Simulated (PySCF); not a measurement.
# F₂GeH₄O₃SSi, an adsorbate on a surface model (Si site with back bonds O[GeH3], F, [H]): NMR shifts

Wanted: the NMR shifts for `F[SiH](F)[O][GeH3]` with `O=S=O`.

Computed with PySCF 2.14.0; each step states its level. No surroundings beyond the atoms listed, unless a continuum is named. Atoms count from 0, parts from 1.

### 1 Starting point

12 atoms, charge 0, multiplicity 1; geometry: GFN1-xTB, MD frame. Parts: 1 = atoms 0–8, `F[SiH](F)[O][GeH3]`, charge 0; 2 = atoms 9–11, `O=S=O`, charge 0.

### 2 Shielding tensors: 375 fs

What the job is given:

```
{"job": {"kind": "nmr", "xc": "PBE0", "basis": "pcSseg-1", "pop": false}, "charge": 0, "multiplicity": 1, "parts": [{"atoms": "0-8", "charge": 0, "multiplicity": 1}, {"atoms": "9-11", "charge": 0, "multiplicity": 1}]}
Si     2.039080    -0.067761    -0.793624
O      0.478341     0.248723    -0.615536
Ge    -1.204821     0.453904     0.119233
F      2.278540    -1.322433    -1.651499
F      2.679799    -0.192458     0.676587
H      2.936241     0.760831    -1.423446
H     -2.067142     1.294746    -0.809954
H     -1.944443    -0.907479     0.249264
H     -1.146208     1.067655     1.477645
O      0.258017    -0.994688     2.168891
S      1.314764    -0.009233     2.374914
O      0.993507     1.327044     2.177449
```

With the program's defaults for keys left out, this is: GIAO PBE0/pcSseg-1 NMR shielding, non-relativistic, gas phase.

On the command line:

```console
$ OMP_NUM_THREADS=1 python cluster_run.py task.json out
```

One launch serves the whole session: the jobs run in the order shown.

Log:

```text
coarse grid: 56176 points
cycle   1  E = -3190.9549086183  dE =  9.295e-01  |g| = 1.605e+00  |ddm| = 3.714e+00
cycle   2  E = -3190.3034733416  dE =  6.514e-01  |g| = 2.462e+00  |ddm| = 2.284e+00
cycle   3  E = -3191.2866432555  dE = -9.832e-01  |g| = 3.744e-01  |ddm| = 1.627e+00
cycle   4  E = -3191.3064474070  dE = -1.980e-02  |g| = 1.609e-01  |ddm| = 3.036e-01
cycle   5  E = -3191.3093414547  dE = -2.894e-03  |g| = 9.306e-02  |ddm| = 1.377e-01
cycle   6  E = -3191.3108644484  dE = -1.523e-03  |g| = 1.377e-02  |ddm| = 6.086e-02
cycle   7  E = -3191.3108934119  dE = -2.896e-05  |g| = 4.060e-03  |ddm| = 9.604e-03
cycle   8  E = -3191.3108953314  dE = -1.920e-06  |g| = 7.401e-04  |ddm| = 2.444e-03
final grid: 115032 points
cycle   9  E = -3191.3110323758  dE = -4.764e-08  |g| = 9.097e-04  |ddm| = 1.558e-03
cycle  10  E = -3191.3110321153  dE =  2.606e-07  |g| = 1.532e-03  |ddm| = 1.289e-03
cycle  11  E = -3191.3110324742  dE = -3.590e-07  |g| = 3.745e-04  |ddm| = 9.788e-04
cycle  12  E = -3191.3110324997  dE = -2.551e-08  |g| = 5.691e-05  |ddm| = 2.472e-04
cycle  13  E = -3191.3110325003  dE = -5.384e-10  |g| = 7.864e-06  |ddm| = 4.293e-05
converged SCF energy = -3191.3110325003

GIAO shielding tensors (ppm)
atom      isotropic    diamagn.    paramagn.     s11        s22        s33       span
  0 Si     419.481     879.924    -460.443    379.139    412.319    466.984     87.845
  1 O      303.051     404.378    -101.327    289.200    294.605    325.348     36.148
  2 Ge    1374.188    2755.676   -1381.488   1231.687   1268.345   1622.532    390.845
  3 F      292.680     468.010    -175.331    227.915    277.365    372.759    144.844
  4 F      243.386     477.107    -233.722    179.021    215.974    335.163    156.142
  5 H       28.216      30.355      -2.139     23.834     25.337     35.478     11.643
  6 H       25.997      28.202      -2.204     19.532     21.313     37.148     17.616
  7 H       25.642      28.468      -2.826     19.666     21.481     35.778     16.112
  8 H       24.290      30.535      -6.245     16.903     23.074     32.893     15.989
  9 O     -253.383     403.078    -656.461   -730.760   -144.593    115.204    845.964
 10 S     -268.654    1055.672   -1324.326   -674.650   -180.957     49.645    724.294
 11 O     -196.275     401.651    -597.925   -596.777   -155.202    163.155    759.932

== part 1 alone, relaxed ==
coarse grid: 39496 points
cycle   1  E = -2642.8865370468  dE = -1.800e-01  |g| = 1.305e+00  |ddm| = 2.932e+00
cycle   2  E = -2642.6185099184  dE =  2.680e-01  |g| = 1.784e+00  |ddm| = 1.629e+00
cycle   3  E = -2643.0737814395  dE = -4.553e-01  |g| = 2.471e-01  |ddm| = 1.122e+00
cycle   4  E = -2643.0831854372  dE = -9.404e-03  |g| = 8.229e-02  |ddm| = 1.789e-01
cycle   5  E = -2643.0840497026  dE = -8.643e-04  |g| = 1.977e-02  |ddm| = 4.702e-02
cycle   6  E = -2643.0840965455  dE = -4.684e-05  |g| = 3.800e-03  |ddm| = 1.062e-02
cycle   7  E = -2643.0840980473  dE = -1.502e-06  |g| = 6.404e-04  |ddm| = 2.501e-03
final grid: 80872 points
cycle   8  E = -2643.0841207534  dE = -5.999e-08  |g| = 5.170e-04  |ddm| = 1.146e-03
cycle   9  E = -2643.0841207507  dE =  2.758e-09  |g| = 5.619e-04  |ddm| = 7.656e-04
cycle  10  E = -2643.0841207951  dE = -4.449e-08  |g| = 9.008e-05  |ddm| = 3.572e-04
cycle  11  E = -2643.0841207962  dE = -1.086e-09  |g| = 9.919e-06  |ddm| = 5.559e-05
cycle  12  E = -2643.0841207962  dE = -1.182e-11  |g| = 3.264e-06  |ddm| = 7.772e-06
converged SCF energy = -2643.0841207962

GIAO shielding tensors (ppm)
atom      isotropic    diamagn.    paramagn.     s11        s22        s33       span
  0 Si     423.836     878.957    -455.121    411.986    414.484    445.038     33.052
  1 O      312.992     403.957     -90.966    292.785    317.417    328.773     35.988
  2 Ge    1395.408    2754.818   -1359.410   1280.964   1289.006   1616.254    335.291
  3 F      314.869     469.358    -154.489    261.373    282.240    400.994    139.621
  4 F      314.788     469.277    -154.489    261.537    281.402    401.425    139.888
  5 H       27.616      29.791      -2.174     23.680     24.806     34.364     10.684
  6 H       26.564      28.332      -1.768     19.539     22.588     37.563     18.024
  7 H       26.497      28.466      -1.969     19.356     22.738     37.398     18.042
  8 H       26.558      28.355      -1.797     19.506     22.631     37.538     18.032

== part 2 alone, relaxed ==
coarse grid: 3800 points
cycle   1  E = -548.0428275074  dE =  8.595e-01  |g| = 9.783e-01  |ddm| = 2.235e+00
cycle   2  E = -547.5968809016  dE =  4.459e-01  |g| = 1.824e+00  |ddm| = 1.678e+00
cycle   3  E = -548.2236707553  dE = -6.268e-01  |g| = 3.495e-02  |ddm| = 1.146e+00
cycle   4  E = -548.2239323638  dE = -2.616e-04  |g| = 1.577e-02  |ddm| = 5.955e-02
cycle   5  E = -548.2239843422  dE = -5.198e-05  |g| = 1.789e-03  |ddm| = 1.303e-02
cycle   6  E = -548.2239851440  dE = -8.019e-07  |g| = 3.227e-04  |ddm| = 2.167e-03
final grid: 34168 points
cycle   7  E = -548.2644728928  dE = -8.032e-06  |g| = 6.404e-03  |ddm| = 1.230e-02
cycle   8  E = -548.2644641140  dE =  8.779e-06  |g| = 9.413e-03  |ddm| = 8.360e-03
cycle   9  E = -548.2644788491  dE = -1.474e-05  |g| = 1.569e-03  |ddm| = 5.523e-03
cycle  10  E = -548.2644792760  dE = -4.270e-07  |g| = 4.995e-04  |ddm| = 1.337e-03
cycle  11  E = -548.2644793227  dE = -4.667e-08  |g| = 9.102e-05  |ddm| = 3.382e-04
cycle  12  E = -548.2644793244  dE = -1.657e-09  |g| = 7.947e-06  |ddm| = 6.227e-05
cycle  13  E = -548.2644793244  dE = -2.001e-11  |g| = 1.605e-06  |ddm| = 1.147e-05
converged SCF energy = -548.2644793244

GIAO shielding tensors (ppm)
atom      isotropic    diamagn.    paramagn.     s11        s22        s33       span
  0 O     -351.060     399.848    -750.908   -930.302   -238.655    115.777   1046.080
  1 S     -297.402    1053.308   -1350.711   -645.941   -269.117     22.851    668.793
  2 O     -351.087     399.848    -750.935   -930.358   -238.665    115.762   1046.120
```

It took 68 s on 1 thread of Arm Neoverse N1, shared host; peak memory 1 GiB.

No reference compound was run at this level, so shieldings alone are listed. Each atom is listed at this fixed geometry, with no averaging over motion; a spectrum would average atoms that exchange fast.

```csv
atoms,environment,σ (ppm)
H8,hydrogen on a germanium bonded to O,24.29
H7,hydrogen on a germanium bonded to O,25.64
H6,hydrogen on a germanium bonded to O,26.00
H5,"hydrogen on a silicon bonded to 2 F, O",28.22
Si0,"silicon bonded to 2 F, O, H",419.5
O9,oxygen bonded to S,-253.4
O11,oxygen bonded to S,-196.3
O1,"oxygen bonded to Ge, Si",303.1
Ge2,"germanium bonded to O, 3 H",1374
F4,fluorine bonded to Si,243.4
F3,fluorine bonded to Si,292.7
S10,sulfur bonded to 2 O,-269
```

### 3 NMR shieldings: 600 fs

What the job is given:

```
{"job": {"kind": "nmr", "xc": "PBE0", "basis": "pcSseg-1", "pop": false}, "charge": 0, "multiplicity": 1, "parts": [{"atoms": "0-8", "charge": 0, "multiplicity": 1}, {"atoms": "9-11", "charge": 0, "multiplicity": 1}]}
Si     1.686790     0.125402    -1.183968
O      0.105130    -0.029787    -0.792803
Ge    -1.526181    -0.197807    -0.028876
F      2.162641    -1.152057    -2.007184
F      2.422454     0.280894     0.321626
H      1.992837     1.216656    -2.029236
H     -2.395436    -0.316472    -1.295243
H     -1.561801    -1.393054     0.897988
H     -1.565832     1.095962     0.593783
O      0.733776    -0.495281     2.170516
S      1.719036     0.591801     2.254300
O      1.179774     1.929363     2.151630
```

Method: GIAO PBE0/pcSseg-1 NMR shielding, non-relativistic, gas phase.

Log:

```text
coarse grid: 56176 points
cycle   1  E = -3190.9384165622  dE =  6.745e-01  |g| = 1.642e+00  |ddm| = 3.666e+00
cycle   2  E = -3190.0940178170  dE =  8.444e-01  |g| = 2.668e+00  |ddm| = 2.500e+00
cycle   3  E = -3191.3017390370  dE = -1.208e+00  |g| = 3.965e-01  |ddm| = 1.821e+00
cycle   4  E = -3191.3245632477  dE = -2.282e-02  |g| = 1.441e-01  |ddm| = 3.021e-01
cycle   5  E = -3191.3264066751  dE = -1.843e-03  |g| = 8.475e-02  |ddm| = 1.145e-01
cycle   6  E = -3191.3276202124  dE = -1.214e-03  |g| = 2.239e-02  |ddm| = 6.155e-02
cycle   7  E = -3191.3277078690  dE = -8.766e-05  |g| = 5.404e-03  |ddm| = 1.548e-02
cycle   8  E = -3191.3277117178  dE = -3.849e-06  |g| = 1.121e-03  |ddm| = 3.439e-03
final grid: 115032 points
cycle   9  E = -3191.3277036580  dE =  2.495e-07  |g| = 1.780e-03  |ddm| = 1.898e-03
cycle  10  E = -3191.3277025014  dE =  1.157e-06  |g| = 3.134e-03  |ddm| = 2.786e-03
cycle  11  E = -3191.3277041764  dE = -1.675e-06  |g| = 3.245e-04  |ddm| = 1.837e-03
cycle  12  E = -3191.3277041942  dE = -1.781e-08  |g| = 1.015e-04  |ddm| = 2.491e-04
cycle  13  E = -3191.3277041961  dE = -1.916e-09  |g| = 1.601e-05  |ddm| = 7.015e-05
cycle  14  E = -3191.3277041961  dE = -3.729e-11  |g| = 5.895e-06  |ddm| = 1.255e-05
converged SCF energy = -3191.3277041961

GIAO shielding tensors (ppm)
atom      isotropic    diamagn.    paramagn.     s11        s22        s33       span
  0 Si     417.051     879.952    -462.902    378.879    412.481    459.792     80.914
  1 O      292.748     406.666    -113.918    277.196    289.484    311.564     34.369
  2 Ge    1382.511    2757.463   -1374.952   1275.053   1313.285   1559.196    284.142
  3 F      292.143     468.900    -176.757    219.241    274.329    382.860    163.619
  4 F      227.208     480.789    -253.581    154.528    169.723    357.373    202.845
  5 H       27.347      30.178      -2.830     23.453     24.343     34.245     10.792
  6 H       25.808      28.205      -2.397     19.038     22.045     36.340     17.302
  7 H       25.687      29.098      -3.411     19.167     22.327     35.568     16.401
  8 H       26.526      31.795      -5.269     18.676     23.450     37.453     18.777
  9 O     -249.031     403.550    -652.580   -672.177   -178.081    103.166    775.342
 10 S     -313.223    1054.662   -1367.886   -727.677   -227.050     15.057    742.734
 11 O     -257.742     401.362    -659.104   -695.298   -208.034    130.107    825.404
```

Wall time 49 s (1 thread of Arm Neoverse N1, shared host); peak memory 0.96 GiB.

In short: σ Si0 417.1, O11 -257.7, O9 -249.0, O1 292.7, H7 25.69, H6 25.81 ppm.

### 4 NMR shieldings: 825 fs

What the job is given:

```
{"job": {"kind": "nmr", "xc": "PBE0", "basis": "pcSseg-1", "pop": false}, "charge": 0, "multiplicity": 1, "parts": [{"atoms": "0-8", "charge": 0, "multiplicity": 1}, {"atoms": "9-11", "charge": 0, "multiplicity": 1}]}
Si     1.162749     0.697806    -1.360282
O     -0.238870     0.169037    -0.817009
Ge    -1.682278    -0.174455     0.210085
F      2.188330    -0.032771    -2.377439
F      2.005977     1.297939     0.070397
H      1.032239     1.992361    -1.802123
H     -2.673136     0.425343    -0.797454
H     -1.951538    -1.586573     0.508270
H     -1.375234     0.894788     1.267002
O      0.730443    -0.234337     1.820839
S      1.635184     0.912768     2.127148
O      0.998697     2.111734     2.490915
```

Method: GIAO PBE0/pcSseg-1 NMR shielding, non-relativistic, gas phase.

Log:

```text
coarse grid: 56176 points
cycle   1  E = -3190.9212671526  dE =  6.914e-01  |g| = 1.637e+00  |ddm| = 3.679e+00
cycle   2  E = -3190.1307854950  dE =  7.905e-01  |g| = 2.618e+00  |ddm| = 2.449e+00
cycle   3  E = -3191.2717422260  dE = -1.141e+00  |g| = 4.224e-01  |ddm| = 1.780e+00
cycle   4  E = -3191.2973581764  dE = -2.562e-02  |g| = 1.789e-01  |ddm| = 3.468e-01
cycle   5  E = -3191.3009497702  dE = -3.592e-03  |g| = 1.030e-01  |ddm| = 1.516e-01
cycle   6  E = -3191.3027635310  dE = -1.814e-03  |g| = 1.942e-02  |ddm| = 6.947e-02
cycle   7  E = -3191.3028237359  dE = -6.020e-05  |g| = 5.564e-03  |ddm| = 1.352e-02
cycle   8  E = -3191.3028277124  dE = -3.977e-06  |g| = 8.960e-04  |ddm| = 3.264e-03
final grid: 115032 points
cycle   9  E = -3191.3028690337  dE =  6.381e-09  |g| = 1.286e-03  |ddm| = 1.952e-03
cycle  10  E = -3191.3028685716  dE =  4.620e-07  |g| = 2.121e-03  |ddm| = 1.843e-03
cycle  11  E = -3191.3028692953  dE = -7.236e-07  |g| = 1.400e-04  |ddm| = 1.174e-03
cycle  12  E = -3191.3028692980  dE = -2.759e-09  |g| = 6.578e-05  |ddm| = 1.262e-04
cycle  13  E = -3191.3028692988  dE = -7.394e-10  |g| = 1.828e-05  |ddm| = 4.769e-05
converged SCF energy = -3191.3028692988

GIAO shielding tensors (ppm)
atom      isotropic    diamagn.    paramagn.     s11        s22        s33       span
  0 Si     416.035     878.596    -462.561    363.910    401.060    483.134    119.224
  1 O      274.083     406.116    -132.032    257.011    265.770    299.469     42.459
  2 Ge    1395.099    2756.022   -1360.923   1268.633   1330.726   1585.937    317.303
  3 F      294.410     468.965    -174.555    224.932    252.983    405.317    180.385
  4 F      191.700     481.785    -290.085    107.476    129.717    337.906    230.431
  5 H       27.738      31.325      -3.587     24.267     24.907     34.042      9.775
  6 H       25.952      28.120      -2.168     19.110     22.399     36.347     17.237
  7 H       26.451      28.801      -2.350     19.895     21.843     37.615     17.719
  8 H       23.977      29.777      -5.799     16.387     22.230     33.315     16.928
  9 O     -243.004     404.889    -647.893   -676.869   -125.179     73.037    749.907
 10 S     -289.317    1054.756   -1344.073   -694.520   -193.656     20.226    714.746
 11 O     -220.991     399.700    -620.691   -628.971   -199.833    165.832    794.803
```

Run time: 47 s. Hardware: 1 thread of Arm Neoverse N1, shared host; peak memory 0.99 GiB.

In short: σ Si0 416.0, O9 -243.0, O11 -221.0, O1 274.1, H8 23.98, H6 25.95 ppm.

[end of part 1 of 2]
